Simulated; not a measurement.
# ThN (zincblende): a single-point run

The task is a single-point run on ThN (zincblende). The structure is shown as the input types it.

Program: an electronic-structure code. Level of theory: DFT r2SCAN, scalar-relativistic, plane waves, PAW. These are calculated values, not measurements.

2 further runs of the same task are left out: 1 that didn't finish, 1 set aside as unsound or not needed.

### 1 The system as given

It takes space group F-43m (No. 216, cubic). The conventional cell has a = 5.557 Å, b = 5.557 Å, c = 5.557 Å, α = 90.00°, β = 90.00°, γ = 90.00°. Th (site symmetry -43m) is surrounded by 4 N at 2.41 Å. N (site symmetry -43m) has 4 Th at 2.41 Å as nearest neighbours.

As a file:

```
CELL_PARAMETERS angstrom
0.00000 2.77871 2.77871
2.77871 0.00000 2.77871
2.77871 2.77871 0.00000
ATOMIC_POSITIONS crystal
Th 0.00000 0.00000 0.00000
N 0.25000 0.25000 0.25000
```

### 2 The calculation

input.yaml

```yaml
crystal:
  lattice:
    - [0.0, 2.7787076175, 2.7787076175]
    - [2.7787076175, 0.0, 2.7787076175]
    - [2.7787076175, 2.7787076175, 0.0]
  atoms:
    - { symbol: Th, position: [0.0, 0.0, 0.0] }
    - { symbol: "N", position: [0.25, 0.25, 0.25] }
basis:
  ecutwfc: 500
  ecutrho_ratio: 4
  ENCUT: 60
kpoints:
  mp_grid: { grid: [10, 10, 10] }
hamiltonian:
  xc: r2scan
scf:
  occupations: { method: gaussian, width: 0.05 }
  max_iter: 100
output:
  forces: true
  stress: true
```

On the command line:

```
> dft run input.yaml --threads 2 --pin off --max-ram 3072MiB --backend cpu --events-out ev --progress --plain --runs-dir out
```

Log:

```text
Error: YAML parse error: error: line 12 column 3: unknown field `ENCUT`, expected one of ecutwfc, ecutrho_ratio, smooth_cutoff_half_width, xc_grid, low_memory, fft_grid_basis, precision, gaussian, splines
  --> <input>:12:3
   |
10 |   ecutwfc: 500
11 |   ecutrho_ratio: 4
12 |   ENCUT: 60
   |   ^ unknown field `ENCUT`, expected one of ecutwfc, ecutrho_ratio, smooth_cutoff_half_width, xc_grid, low_memory, fft_grid_basis, precision, gaussian, splines
13 | kpoints:
14 |   mp_grid: { grid: [10, 10, 10] }
   |
```

It took 0.02 s on 2 threads of Arm Neoverse V2, shared host; peak memory 0.021 GiB.

### 3 Reading the log

Nothing was computed: the input was turned down at the start. Its message: «line 12 column 3: unknown field `ENCUT`, expected one of ecutwfc, ecutrho_ratio, smooth_cutoff_half_width, xc_grid, low_memory, ...»

In the input, basis.ENCUT is 60. The input holds a keyword that this program doesn't have at that place; such names come from other codes or other sections.

Remedy: delete basis.ENCUT.

### 4 The mended run

Besides the cure, the input differs in scf.max_iter, output requests.

input.yaml, as its differences from that of step 2:

```diff
@@ -11,3 +11,2 @@
   ecutrho_ratio: 4
-  ENCUT: 60
 kpoints:
@@ -18,3 +17,2 @@
   occupations: { method: gaussian, width: 0.05 }
-  max_iter: 100
 output:
@@ -22 +20,2 @@
   stress: true
+  eigenvalues: true
```

On the command line:

```
> dft run input.yaml --threads 2 --pin off --max-ram 3072MiB --backend cpu --events-out ev --progress --plain --runs-dir out
```

The main lines of its log:

```text
[...]
Basis set: ecut = 500 eV, 1067 PW (Γ), exchange–correlation on 120×120×120 points (64 copies of the dense FFT grid, shifted against one another)
[...]
k-points: 47 of 1000 (time reversal used)
[...]
SCF iter   1: F=—  HF=-13632.028260 eV  |F-HF|=—  |Δ(HF+E_count)|=         —  Δρ=8.82e-3  dr2=4.13e-2  dr2_τ=8.44e-2  ethr=1.77e-3  ⟨swp⟩=4.2  Hψ=3062  notcnv=0
preconditioner: auto → Kerker (q_TF=auto, 2.338 Å⁻¹)  [metal: Δε(μ)=0.009 eV  Ē_g=12.962 eV  σ=0.050 eV  W_gap=0.10  n_scr=14 (ndim 8)  ℏωp=22.0 eV  f_vac=0.000  D(μ)=7.48/eV (n_scr^D=136)]
SCF iter   2: F=—  HF=-13632.099664 eV  |F-HF|=—  |Δ(HF+E_count)|=   7.14e-2  Δρ=5.56e-3  dr2=1.35e-2  dr2_τ=4.24e-4  ethr=2.43e-4  ⟨swp⟩=2.0  Hψ=1547  notcnv=0
[...]
SCF iter   7: F=—  HF=-13632.103657 eV  |F-HF|=—  |Δ(HF+E_count)|=   4.38e-6  Δρ=2.78e-5  dr2=3.64e-7  dr2_τ=8.68e-9  ethr=4.53e-8  ⟨swp⟩=2.0  Hψ=799  notcnv=0
SCF iter   8: F=-13632.103657 eV  HF=-13632.103657 eV  |F-HF|=4.48e-9  |Δ(HF+E_count)|=   2.85e-7  Δρ=4.61e-6  dr2=9.04e-9  dr2_τ=3.65e-10  ethr=5.88e-10  ⟨swp⟩=6.0  Hψ=3145  notcnv=0
[...]
SCF converged after 8 iterations
Free energy (F): -13632.103657 eV
[...]
E sigma→0 (E₀):  -13632.098982 eV
[...]
Fermi energy:    13.496440 eV
[...]
  P = ⅓ Tr σ = -0.0000 GPa (-0.000 kbar)
[...]
```

Run time: 2.8 s. Hardware: 2 threads of Arm Neoverse V2, shared host; peak memory 0.46 GiB.

### 5 What came out

```
                           quantity                                      value
                          first try                                    refused
                              cause  a key that the program doesn't have there
                         second try                    converged, 8 SCF cycles
energy (zero set by the potentials)                             -13632.1037 eV
                           pressure                                   0.00 GPa
                    gap on the mesh                  none (metal on this mesh)
                      largest force                                 0.000 eV/Å
```

What this shows: The mended input goes through in 8 SCF cycles.
